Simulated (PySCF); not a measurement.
# AsF3 (arsenic trifluoride) at 6 levels

Wanted: a comparison of 6 runs (HF/3-21G, B3LYP/cc-pVDZ, CAM-B3LYP/cc-pVDZ, M06-2X/cc-pVDZ, wB97M-V/cc-pVDZ, wB97X/cc-pVDZ) of AsF3 (arsenic trifluoride). 

The calculation is run with PySCF 2.14.0.

1 further run of the same task is left out (set aside as unsound or not needed).

### Step 1. Starting point

AsF3 has 4 atoms, charge 0, and is taken as a singlet. SMILES: `F[As](F)F`. One bond was lengthened or shortened from a relaxed shape.

Bond lengths: F1–As2 1.973 Å, As2–F3 1.715 Å, As2–F4 1.715 Å. Angles: F1–As2–F3 95.9°, F1–As2–F4 95.9°, F3–As2–F4 95.9°.

### Step 2. The energy at HF/3-21G (run 1)

File input.py:

```python
from pyscf import gto

mol = gto.M(
    atom=[
    ('F', (-0.443458, 0.523517, 1.585896)),
    ('As', (-0.461950, -0.457240, -0.125630)),
    ('F', (1.203970, -0.865930, -0.112740)),
    ('F', (-0.296160, 0.927580, -1.124280)),
],
    charge=0,
    verbose=4,
    max_memory=1860,
    basis='3-21g',
    spin=0,
)

mf = mol.RHF()
mf.conv_tol = 1e-10
mf.kernel()
if not mf.converged:
    mf = mf.newton().run(mf.mo_coeff, mf.mo_occ)

e_final = mf.e_tot
print(f'total energy: {e_final:.8f} hartree')
```

The run is started by

```bash
$ OMP_NUM_THREADS=1 python input.py
```

What it wrote:

```text
PySCF version 2.14.0

[... 58 lines left out ...]
converged SCF energy = -2520.19198756207
total energy: -2520.19198756 hartree
```

Wall time 0.86 s (1 thread of Arm Neoverse V1, shared host); peak memory 0.12 GiB.

### Step 3. A single-point energy at B3LYP/cc-pVDZ (run 2)

File run.py:

```python
from pyscf import gto, dft

system = gto.Mole()
system.atom = '''
F     -0.838014     0.989304     2.996909
As    -0.872959    -0.864058    -0.237406
F      2.275174    -1.636371    -0.213048
F     -0.559661     1.752872    -2.124581
'''
system.basis = 'cc-pvdz'
system.unit = 'bohr'
system.max_memory = 1860
system.verbose = 3
system.spin = 0
system.build()

mf = dft.RKS(system)
mf.xc = 'b3lyp'
mf.conv_tol = 1e-10
mf.grids.level = 5
mf.kernel()
if not mf.converged:
    mf = mf.newton().run(mf.mo_coeff, mf.mo_occ)

energy = mf.e_tot
print('Final energy', energy)
```

The run is started by

```bash
$ OMP_NUM_THREADS=1 python run.py
```

What it wrote:

```text
converged SCF energy = -2535.4693021977
Final energy -2535.4693021976955
```

Run time: 11 s. Hardware: 1 thread of Arm Neoverse V1, shared host; peak memory 0.36 GiB.

### Step 4. A single-point energy at CAM-B3LYP/cc-pVDZ (run 3)

File job.py:

```python
from pyscf import gto, dft

mol = gto.M(
    atom='''
F     -0.838014     0.989304     2.996909
As    -0.872959    -0.864058    -0.237406
F      2.275174    -1.636371    -0.213048
F     -0.559661     1.752872    -2.124581
''',
    verbose=3,
    basis='cc-pvdz',
    unit='bohr',
    spin=0,
    max_memory=1860,
)

mf = dft.RKS(mol, xc='cam-b3lyp')
mf.grids.level = 5
mf.conv_tol = 1e-10
mf.kernel()
if not mf.converged:
    mf = mf.newton().run(mf.mo_coeff, mf.mo_occ)

etot = mf.e_tot
print('Final energy', etot)
```

The run is started by

```bash
$ OMP_NUM_THREADS=1 python job.py
```

What it wrote:

```text
converged SCF energy = -2535.4826405467
Final energy -2535.4826405466997
```

Wall time 19 s (1 thread of Arm Neoverse V1, shared host); peak memory 0.36 GiB.

Runs 4 to 5 aren't shown in full; the table further down has their settings and results.

### Step 5. A single-point energy at wB97X/cc-pVDZ (run 6)

input.py, as its differences from that of step 2:

```diff
@@ -1,2 +1,2 @@
-from pyscf import gto
+from pyscf import gto, dft
 
@@ -11,8 +11,9 @@
     verbose=4,
+    spin=0,
+    basis='cc-pvdz',
     max_memory=1860,
-    basis='3-21g',
-    spin=0,
 )
 
-mf = mol.RHF()
+mf = dft.RKS(mol, xc='wb97x')
+mf.grids.level = 5
 mf.conv_tol = 1e-10
```

The run is started by

```bash
$ OMP_NUM_THREADS=1 python input.py
```

What it wrote:

```text
PySCF version 2.14.0

[... 73 lines left out ...]
converged SCF energy = -2535.40257091887
total energy: -2535.40257092 hartree
```

It took 19 s on 1 thread of Arm Neoverse V1, shared host; peak memory 0.36 GiB.

### Step 6. Overview of the runs

| run | level | integration grid | nlc grid | energy (Eh) | dipole moment (D) | HOMO energy (eV) | LUMO energy (eV) | wall time |
| --- | --- | --- | --- | --- | --- | --- | --- | --- |
| 1 | HF/3-21G | – | – | -2520.191988 | 3.99 | -12.89 | 2.30 | 0.86 s |
| 2 | B3LYP/cc-pVDZ | 5 | – | -2535.469302 | 3.24 | -9.45 | -1.98 | 11 s |
| 3 | CAM-B3LYP/cc-pVDZ | 5 | – | -2535.482641 | 3.32 | -11.09 | -0.62 | 19 s |
| 4 | M06-2X/cc-pVDZ | 5 | – | -2535.345806 | 3.37 | -11.22 | -0.70 | 20 s |
| 5 | wB97M-V/cc-pVDZ | 5 | 1 | -2535.239383 | 3.33 | -11.98 | 0.43 | 51 s |
| 6 | wB97X/cc-pVDZ | 5 | – | -2535.402571 | 3.37 | -12.06 | 0.50 | 19 s |

### Step 7. What came out

| quantity | value |
| --- | --- |
| run 6: total energy | -2535.40257 Eh |
| run 6: dipole moment | 3.37 D |
| run 6: HOMO energy | -12.06 eV |
| run 6: LUMO energy | 0.50 eV |
| run 6: HOMO–LUMO gap | 12.56 eV |

What this shows: The dipole moment (its size) runs from 3.24 D (B3LYP/cc-pVDZ) to 3.99 D (HF/3-21G). The two ends differ in method and basis. The HOMO–LUMO gap runs from 7.48 eV (B3LYP/cc-pVDZ) to 15.19 eV (HF/3-21G). Totals of different functionals can't be ranked against each other. All runs together took 2 min, the longest 51 s.
